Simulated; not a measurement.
# NaF: properties of a relaxed candidate, part 4 of 4

This session takes a relaxed cell of NaF and sets out to compute bands, density of states and charges, tighten the relaxation, test it by its phonons and get its elastic tensor.

DFT PBE, scalar-relativistic, plane waves, PAW. Earlier steps stand in the parts before.

## 8. Elastic constants, atoms relaxed

Contents of input.yaml:

```yaml
crystal:
  lattice:
    - [4.9225152922, 2.8420155124, 1.0248692695]
    - [-4.9225152922, 2.8420155124, 1.0248692695]
    - [0.0, -5.6840310748, 1.0248691308]
  atoms:
    - { symbol: Na, position: [0.3499682743, 0.3499682743, 0.0395483222] }
    - { symbol: Na, position: [0.3499682743, 0.0395483222, 0.3499682743] }
    - { symbol: Na, position: [0.0395483222, 0.3499682743, 0.3499682743] }
    - { symbol: F, position: [0.6497434966, 0.6497434966, 0.9610281359] }
    - { symbol: F, position: [0.6497434966, 0.9610281359, 0.6497434966] }
    - { symbol: F, position: [0.9610281359, 0.6497434966, 0.6497434966] }
basis:
  ecutwfc: 420
kpoints:
  mp_grid: { grid: [12, 12, 12] }
hamiltonian:
  xc: pbe
scf:
  occupations: { method: fixed }
output:
  forces: true
  stress: true
  eigenvalues: true
  polarization: {}
elastic:
  mode: relaxed_ion
  stencil: two_point
```

Run with:

```
$ dft run input.yaml --threads 4 --pin off --max-ram 8192MiB --backend cpu --events-out ev --progress --plain --runs-dir out
```

Standard output:

```text
Warning: RAYON_NUM_THREADS=4 ignored (pool sized by the plan → 4); use --threads N
Engine: dft, aarch64-unknown-linux-gnu
Pseudopotentials: kind: paw
Pseudopotential: Na, paw, valence charge 9, recommended cutoff 420 eV (normal), Na.paw
Pseudopotential: F, paw, valence charge 7, recommended cutoff 420 eV (normal), F.paw
Functional definition: PBE
  parameter kappa = 0.804
  parameter beta = 0.06672455060314922
  exchange = pbe_x(kappa = kappa, mu = beta*pi^2/3)
  correlation = pbe_c(beta = beta)
Crystal: 6 atoms, lattice volume = 86.027 Å³
Basis set: ecut = 420 eV, 1695 PW (Γ), exchange–correlation on 80×80×80 points (8 copies of the dense FFT grid, shifted against one another)
Bands: 30, of which v1, the nominal top of the filled ones, is band 24 counted from 1 (23 counted from 0)
Symmetry: 6 space group operations
Space group: R3m (ITA 160), of the structure as read, at distance tolerance 4.4e-5 Å
k-points: 189 of 1728 (time reversal used)
Non-local potential: Na, projectors of the file, l = 0: 3, l = 1: 2, l = 2: 1
Non-local potential: F, projectors of the file, l = 0: 2, l = 1: 2, l = 2: 1
PAW form: soft (Blöchl's): semilocal exchange-correlation on the pseudo side does not see the compensation charge
PAW one-centre angular grid: Na, 110 points (default); XC on 64 Gauss nodes
PAW one-centre angular grid: F, 110 points (default); XC on 64 Gauss nodes
Initial density: superposition of atomic densities (neutral atoms: chi_scale 0, normalization atom), corrected by the library's trained network
Initial wavefunctions: pseudopotential atomic-orbital guess
Functional: x = pbe(κ = 0.804, μ = 0.2195149727645171), c = pbe(β = 0.06672455060314922)
SCF iter   1: F=—  HF=-6891.720613 eV  |F-HF|=—  |Δ(HF+E_count)|=         —  Δρ=7.16e-4  dr2=2.37e-4  ethr=1.77e-3  ⟨swp⟩=4.8  Hψ=19836  notcnv=0  defer=731
preconditioner: auto → Resta (q_TF=auto, 2.475 Å⁻¹)  ε∞=2.3  [insulator: Δε(μ)=5.459 eV  Ē_g=22.506 eV  n_scr=18 (ndim 8)  ℏωp=25.9 eV  f_vac=0.225  ε∞_Penn≈2.3]
SCF iter   2: F=—  HF=-6891.719104 eV  |F-HF|=—  |Δ(HF+E_count)|=   1.51e-3  Δρ=4.74e-4  dr2=8.64e-5  ethr=4.95e-7  ⟨swp⟩=2.0  Hψ=12099  notcnv=0  defer=753
SCF iter   3: F=—  HF=-6891.719182 eV  |F-HF|=—  |Δ(HF+E_count)|=   7.76e-5  Δρ=2.10e-4  dr2=2.02e-5  ethr=1.80e-7  ⟨swp⟩=2.0  Hψ=7262  notcnv=0  defer=747
SCF iter   4: F=—  HF=-6891.719279 eV  |F-HF|=—  |Δ(HF+E_count)|=   9.75e-5  Δρ=6.26e-5  dr2=1.66e-6  ethr=4.21e-8  ⟨swp⟩=2.0  Hψ=10317  notcnv=0  defer=754
SCF iter   5: F=—  HF=-6891.719280 eV  |F-HF|=—  |Δ(HF+E_count)|=   5.33e-7  Δρ=4.26e-5  dr2=6.74e-7  ethr=3.47e-9  ⟨swp⟩=2.0  Hψ=8962  notcnv=0  defer=269
SCF iter   6: F=—  HF=-6891.719280 eV  |F-HF|=—  |Δ(HF+E_count)|=   2.59e-7  Δρ=3.99e-6  dr2=1.26e-8  ethr=1.40e-9  ⟨swp⟩=2.0  Hψ=9370  notcnv=0  defer=269
SCF iter   7: F=—  HF=-6891.719280 eV  |F-HF|=—  |Δ(HF+E_count)|=   1.31e-8  Δρ=2.96e-6  dr2=3.48e-9  ethr=2.63e-11  ⟨swp⟩=2.2  Hψ=8222  notcnv=0  defer=269
SCF iter   8: F=—  HF=-6891.719280 eV  |F-HF|=—  |Δ(HF+E_count)|=  8.79e-10  Δρ=6.06e-7  dr2=1.31e-10  ethr=7.26e-12  ⟨swp⟩=3.0  Hψ=9597  notcnv=0  defer=269
SCF iter   9: F=—  HF=-6891.719280 eV  |F-HF|=—  |Δ(HF+E_count)|=  3.73e-11  Δρ=1.24e-7  dr2=5.83e-12  ethr=2.72e-13 (applied; sched 1.00e-12)  ⟨swp⟩=2.1  Hψ=8714  notcnv=0  defer=269
SCF iter  10: F=-6891.719280 eV  HF=-6891.719280 eV  |F-HF|=1.82e-12  |Δ(HF+E_count)|=  2.73e-12  Δρ=4.84e-9  dr2=1.34e-14  ethr=1.00e-12  ⟨swp⟩=8.8  Hψ=30337  notcnv=0
SCF 1 converged in 10 iterations: F = -6891.719280 eV  dr2 = 1.34e-14
relax step   1: F+E_penalty+E_count = -6891.71928011 eV  Δ(F+E_penalty+E_count) = +0.000e0 eV  max|allowed force component| = 7.151e-4 eV/Å  Δτ_max = 0.0000 Å  (10 SCF iters, accepted)
Initial density: handed on by an earlier stage of this run
Initial wavefunctions: pseudopotential atomic-orbital guess (no wavefunctions were taken with the density)
iter 1 solved again at ethr=1.47e-7 eV; its pass at ethr=3.10e-3 eV (dr2=7.07e-5 eV) is discarded
SCF iter   1: F=—  HF=-6891.719313 eV  |F-HF|=—  |Δ(HF+E_count)|=         —  Δρ=3.13e-4  dr2=4.27e-5  ethr=1.47e-7  ⟨swp⟩=2.0  Hψ=31724  notcnv=0  defer=749
preconditioner: auto → Resta (q_TF=auto, 2.475 Å⁻¹)  ε∞=2.3  [insulator: Δε(μ)=5.465 eV  Ē_g=22.505 eV  n_scr=18 (ndim 8)  ℏωp=25.9 eV  f_vac=0.226  ε∞_Penn≈2.3]
SCF iter   2: F=—  HF=-6891.719287 eV  |F-HF|=—  |Δ(HF+E_count)|=   2.60e-5  Δρ=1.47e-4  dr2=1.05e-5  ethr=8.89e-8  ⟨swp⟩=2.0  Hψ=9360  notcnv=0  defer=450
SCF iter   3: F=—  HF=-6891.719283 eV  |F-HF|=—  |Δ(HF+E_count)|=   4.52e-6  Δρ=1.07e-5  dr2=5.82e-8  ethr=2.20e-8  ⟨swp⟩=2.2  Hψ=8687  notcnv=0  defer=289
SCF iter   4: F=—  HF=-6891.719280 eV  |F-HF|=—  |Δ(HF+E_count)|=   2.25e-6  Δρ=4.75e-6  dr2=1.13e-8  ethr=1.21e-10  ⟨swp⟩=2.0  Hψ=9015  notcnv=0  defer=269
SCF iter   5: F=—  HF=-6891.719280 eV  |F-HF|=—  |Δ(HF+E_count)|=   1.71e-9  Δρ=1.86e-6  dr2=1.80e-9  ethr=2.35e-11  ⟨swp⟩=2.0  Hψ=7669  notcnv=0  defer=269
SCF iter   6: F=—  HF=-6891.719280 eV  |F-HF|=—  |Δ(HF+E_count)|=  2.75e-10  Δρ=5.51e-7  dr2=1.68e-10  ethr=3.76e-12  ⟨swp⟩=2.0  Hψ=7102  notcnv=0  defer=269
SCF iter   7: F=—  HF=-6891.719280 eV  |F-HF|=—  |Δ(HF+E_count)|=  7.37e-11  Δρ=1.26e-7  dr2=8.88e-12  ethr=3.49e-13 (applied; sched 1.00e-12)  ⟨swp⟩=2.0  Hψ=8661  notcnv=0  defer=269
SCF iter   8: F=—  HF=-6891.719280 eV  |F-HF|=—  |Δ(HF+E_count)|=  6.37e-12  Δρ=1.71e-8  dr2=2.39e-13  ethr=1.85e-14 (applied; sched 1.00e-12)  ⟨swp⟩=2.1  Hψ=9224  notcnv=0  defer=269
SCF iter   9: F=-6891.719280 eV  HF=-6891.719280 eV  |F-HF|=2.73e-12  |Δ(HF+E_count)|=  1.82e-12  Δρ=2.74e-9  dr2=8.09e-15  ethr=1.00e-12  ⟨swp⟩=4.0  Hψ=16683  notcnv=0
SCF 2 converged in 9 iterations: F = -6891.719280 eV  dr2 = 8.09e-15
relax step   2: F+E_penalty+E_count = -6891.71928029 eV  Δ(F+E_penalty+E_count) = -1.767e-7 eV  max|allowed force component| = 6.100e-4 eV/Å  Δτ_max = 0.0001 Å  (9 SCF iters, accepted)
Initial wavefunctions: those handed on with the density
iter 1 solved again at ethr=2.27e-9 eV; its pass at ethr=3.10e-3 eV (dr2=1.09e-6 eV) is discarded
SCF iter   1: F=—  HF=-6891.719290 eV  |F-HF|=—  |Δ(HF+E_count)|=         —  Δρ=5.18e-5  dr2=1.12e-6  ethr=2.27e-9  ⟨swp⟩=1.0  Hψ=18492  notcnv=0  defer=269
preconditioner: auto → Resta (q_TF=auto, 2.475 Å⁻¹)  ε∞=2.3  [insulator: Δε(μ)=5.465 eV  Ē_g=22.504 eV  n_scr=18 (ndim 8)  ℏωp=25.9 eV  f_vac=0.226  ε∞_Penn≈2.3]
SCF iter   2: F=—  HF=-6891.719281 eV  |F-HF|=—  |Δ(HF+E_count)|=   9.33e-6  Δρ=2.64e-5  dr2=3.11e-7  ethr=2.27e-9  ⟨swp⟩=2.0  Hψ=5857  notcnv=0  defer=269
SCF iter   3: F=—  HF=-6891.719281 eV  |F-HF|=—  |Δ(HF+E_count)|=   1.24e-7  Δρ=2.35e-6  dr2=2.71e-9  ethr=6.47e-10  ⟨swp⟩=2.8  Hψ=9009  notcnv=0  defer=269
SCF iter   4: F=—  HF=-6891.719281 eV  |F-HF|=—  |Δ(HF+E_count)|=  4.92e-10  Δρ=1.80e-6  dr2=1.64e-9  ethr=5.65e-12  ⟨swp⟩=2.0  Hψ=7688  notcnv=0  defer=269
SCF iter   5: F=—  HF=-6891.719281 eV  |F-HF|=—  |Δ(HF+E_count)|=  3.70e-10  Δρ=3.09e-7  dr2=5.84e-11  ethr=3.42e-12  ⟨swp⟩=2.0  Hψ=7548  notcnv=0  defer=269
SCF iter   6: F=—  HF=-6891.719281 eV  |F-HF|=—  |Δ(HF+E_count)|=  3.27e-11  Δρ=6.23e-8  dr2=1.88e-12  ethr=1.22e-13 (applied; sched 1.00e-12)  ⟨swp⟩=2.0  Hψ=7102  notcnv=0  defer=269
SCF iter   7: F=-6891.719281 eV  HF=-6891.719281 eV  |F-HF|=1.82e-12  |Δ(HF+E_count)|=  3.64e-12  Δρ=9.50e-9  dr2=5.88e-14  ethr=1.00e-12  ⟨swp⟩=3.0  Hψ=21027  notcnv=0
SCF 3 converged in 7 iterations: F = -6891.719281 eV  dr2 = 5.88e-14
relax step   3: F+E_penalty+E_count = -6891.71928070 eV  Δ(F+E_penalty+E_count) = -4.091e-7 eV  max|allowed force component| = 1.222e-4 eV/Å  Δτ_max = 0.0002 Å  (7 SCF iters, accepted)
[... from here on, the SCF cycles and remarks between the steps are left out ...]
relax step   4: F+E_penalty+E_count = -6891.71928069 eV  Δ(F+E_penalty+E_count) = +1.052e-8 eV  max|allowed force component| = 2.068e-4 eV/Å  Δτ_max = 0.0001 Å  (7 SCF iters, rejected (line search))
relax step   5: F+E_penalty+E_count = -6891.71928071 eV  Δ(F+E_penalty+E_count) = -4.878e-9 eV  max|allowed force component| = 1.724e-6 eV/Å  Δτ_max = 0.0000 Å  (6 SCF iters, accepted)
relax step   1: F+E_penalty+E_count = -6891.71919685 eV  Δ(F+E_penalty+E_count) = +0.000e0 eV  max|allowed force component| = 3.686e-3 eV/Å  Δτ_max = 0.0000 Å  (11 SCF iters, accepted)
relax step   2: F+E_penalty+E_count = -6891.71920023 eV  Δ(F+E_penalty+E_count) = -3.381e-6 eV  max|allowed force component| = 2.899e-3 eV/Å  Δτ_max = 0.0002 Å  (8 SCF iters, accepted)
relax step   3: F+E_penalty+E_count = -6891.71920598 eV  Δ(F+E_penalty+E_count) = -5.746e-6 eV  max|allowed force component| = 1.670e-4 eV/Å  Δτ_max = 0.0007 Å  (9 SCF iters, accepted)
relax step   4: F+E_penalty+E_count = -6891.71920599 eV  Δ(F+E_penalty+E_count) = -1.744e-8 eV  max|allowed force component| = 4.768e-5 eV/Å  Δτ_max = 0.0001 Å  (8 SCF iters, accepted)
relax step   1: F+E_penalty+E_count = -6891.71917251 eV  Δ(F+E_penalty+E_count) = +0.000e0 eV  max|allowed force component| = 3.580e-3 eV/Å  Δτ_max = 0.0000 Å  (11 SCF iters, accepted)
relax step   2: F+E_penalty+E_count = -6891.71917577 eV  Δ(F+E_penalty+E_count) = -3.255e-6 eV  max|allowed force component| = 2.818e-3 eV/Å  Δτ_max = 0.0002 Å  (8 SCF iters, accepted)
relax step   3: F+E_penalty+E_count = -6891.71918132 eV  Δ(F+E_penalty+E_count) = -5.554e-6 eV  max|allowed force component| = 1.628e-4 eV/Å  Δτ_max = 0.0007 Å  (9 SCF iters, accepted)
relax step   4: F+E_penalty+E_count = -6891.71918133 eV  Δ(F+E_penalty+E_count) = -1.495e-8 eV  max|allowed force component| = 5.394e-5 eV/Å  Δτ_max = 0.0001 Å  (7 SCF iters, accepted)
relax step   5: F+E_penalty+E_count = -6891.71918134 eV  Δ(F+E_penalty+E_count) = -1.256e-9 eV  max|allowed force component| = 9.300e-7 eV/Å  Δτ_max = 0.0000 Å  (7 SCF iters, accepted)
relax step   1: F+E_penalty+E_count = -6891.71917130 eV  Δ(F+E_penalty+E_count) = +0.000e0 eV  max|allowed force component| = 1.802e-3 eV/Å  Δτ_max = 0.0000 Å  (11 SCF iters, accepted)
relax step   2: F+E_penalty+E_count = -6891.71917201 eV  Δ(F+E_penalty+E_count) = -7.068e-7 eV  max|allowed force component| = 1.164e-3 eV/Å  Δτ_max = 0.0002 Å  (7 SCF iters, accepted)
relax step   3: F+E_penalty+E_count = -6891.71917270 eV  Δ(F+E_penalty+E_count) = -6.981e-7 eV  max|allowed force component| = 3.770e-4 eV/Å  Δτ_max = 0.0002 Å  (7 SCF iters, accepted)
relax step   4: F+E_penalty+E_count = -6891.71917282 eV  Δ(F+E_penalty+E_count) = -1.167e-7 eV  max|allowed force component| = 2.045e-4 eV/Å  Δτ_max = 0.0001 Å  (7 SCF iters, accepted)
SCF iter   1: F=—  HF=-6891.719182 eV  |F-HF|=—  |Δ(HF+E_count)|=         —  Δρ=1.36e-5  dr2=7.72e-8  ethr=2.04e-9  ⟨swp⟩=5.6  Hψ=55470  notcnv=0  defer=676
SCF iter   2: F=—  HF=-6891.719173 eV  |F-HF|=—  |Δ(HF+E_count)|=   9.05e-6  Δρ=6.85e-6  dr2=2.06e-8  ethr=1.61e-10  ⟨swp⟩=2.1  Hψ=28419  notcnv=0  defer=676
SCF iter   3: F=—  HF=-6891.719173 eV  |F-HF|=—  |Δ(HF+E_count)|=   8.23e-9  Δρ=4.36e-7  dr2=1.29e-10  ethr=4.29e-11  ⟨swp⟩=2.1  Hψ=18332  notcnv=0  defer=676
SCF iter   4: F=—  HF=-6891.719173 eV  |F-HF|=—  |Δ(HF+E_count)|=  1.35e-10  Δρ=1.38e-7  dr2=1.03e-11  ethr=2.69e-13 (applied; sched 1.00e-12)  ⟨swp⟩=2.3  Hψ=22649  notcnv=0  defer=676
SCF iter   5: F=—  HF=-6891.719173 eV  |F-HF|=—  |Δ(HF+E_count)|=  8.19e-12  Δρ=1.39e-7  dr2=9.42e-12  ethr=2.15e-14 (applied; sched 1.00e-12)  ⟨swp⟩=2.0  Hψ=23598  notcnv=0  defer=676
SCF iter   6: F=—  HF=-6891.719173 eV  |F-HF|=—  |Δ(HF+E_count)|=  9.09e-13  Δρ=1.61e-8  dr2=1.16e-13  ethr=1.96e-14 (applied; sched 1.00e-12)  ⟨swp⟩=2.0  Hψ=18998  notcnv=0  defer=676
SCF iter   7: F=-6891.719173 eV  HF=-6891.719173 eV  |F-HF|=9.09e-13  |Δ(HF+E_count)|=    0.00e0  Δρ=2.68e-9  dr2=3.85e-15  ethr=1.00e-12  ⟨swp⟩=3.3  Hψ=39192  notcnv=0
SCF 22 converged in 7 iterations: F = -6891.719173 eV  dr2 = 3.85e-15
relax step   5: F+E_penalty+E_count = -6891.71917286 eV  Δ(F+E_penalty+E_count) = -3.946e-8 eV  max|allowed force component| = 5.298e-6 eV/Å  Δτ_max = 0.0001 Å  (7 SCF iters, accepted)
iter 1 solved again at ethr=1.00e-12 eV; its pass at ethr=3.10e-3 eV (dr2=8.53e-11 eV) is discarded
SCF iter   1: F=—  HF=-6891.719182 eV  |F-HF|=—  |Δ(HF+E_count)|=         —  Δρ=5.28e-7  dr2=8.20e-11  ethr=1.00e-12  ⟨swp⟩=2.4  Hψ=56038  notcnv=0  defer=676
preconditioner: auto → Resta (q_TF=auto, 2.476 Å⁻¹)  ε∞=2.3  [insulator: Δε(μ)=5.468 eV  Ē_g=22.515 eV  n_scr=18 (ndim 8)  ℏωp=26.0 eV  f_vac=0.226  ε∞_Penn≈2.3]
SCF iter   2: F=—  HF=-6891.719173 eV  |F-HF|=—  |Δ(HF+E_count)|=   9.03e-6  Δρ=2.79e-7  dr2=2.90e-11  ethr=1.71e-13 (applied; sched 1.00e-12)  ⟨swp⟩=3.0  Hψ=28771  notcnv=0  defer=676
Step cancelled. What follows is not a result of the run: it is the report of the last solve that finished, which converged after 7 SCF iterations.
Free energy (F): -6891.719173 eV
Harris-Foulkes:  -6891.719173 eV  (|F-HF|=9.09e-13)
Internal energy: -6891.719173 eV  (E = F + TS)
E sigma→0 (E₀):  -6891.719173 eV
Fermi energy:    0.217246 eV
--- Per-component energies (eV) ---
  E_band       = -751.049162
  E_kinetic    = 985.874787
  E_local      = -5490.377057  (includes V_loc(G=0)·N_el)
  E_nonlocal   = 565.788380
  E_hartree    = 1983.146629
  E_xc         = -360.007895
  E_vxc        = -461.727828  (∫ρ·V_xc dr)
  E_paw        = -1390.692044  (= ΣΔE_a)
  E_vpaw       = -316.906975  (= ΣTr[D̂ρ^β])
  E_aug_tail   = 0.006272  (compensation charges beyond the density's cutoff)
  E_ewald      = -3185.458246
  E_smearing   = -0.000000  (= −TS)
  E_closure    = 0.000000  (closes the sum)
  Σ components = -6891.719173   (vs F -6891.719173, Δ=0.00e0)
--- Forces (eV/Å), atoms counted from 1 ---
  atom   1  Na     0.00000000     0.00000148    -0.00000531
  atom   2  Na     0.00000127    -0.00000074    -0.00000532
  atom   3  Na    -0.00000127    -0.00000074    -0.00000532
  atom   4  F      0.00000000     0.00000146     0.00000528
  atom   5  F      0.00000126    -0.00000073     0.00000528
  atom   6  F     -0.00000126    -0.00000073     0.00000528
  max |Σ_I F_I| component: 1.08e-7 eV/Å
End of that report.
Error: SIGTERM received: cancelled by the caller after 2 completed SCF iterations
```

Run time: 8.4 min. Hardware: 4 threads of Arm Neoverse V2, shared host.

It was stopped at the time limit.

## 9. Outcome

The summary covers parts 1 to 4.

| quantity | value |
| --- | --- |
| gap | 5.47 eV, indirect on the path |
| Bader charges | Na +0.88, F -0.88 e |

What this shows: Of the projected weight, the top eV of the valence band is F 2p (99 %), and the lowest eV of the conduction band Na 3s (81 %). Bader charges of up to 0.9 e point to largely ionic bonding. ELF agrees: its highest values form a closed shell around F.
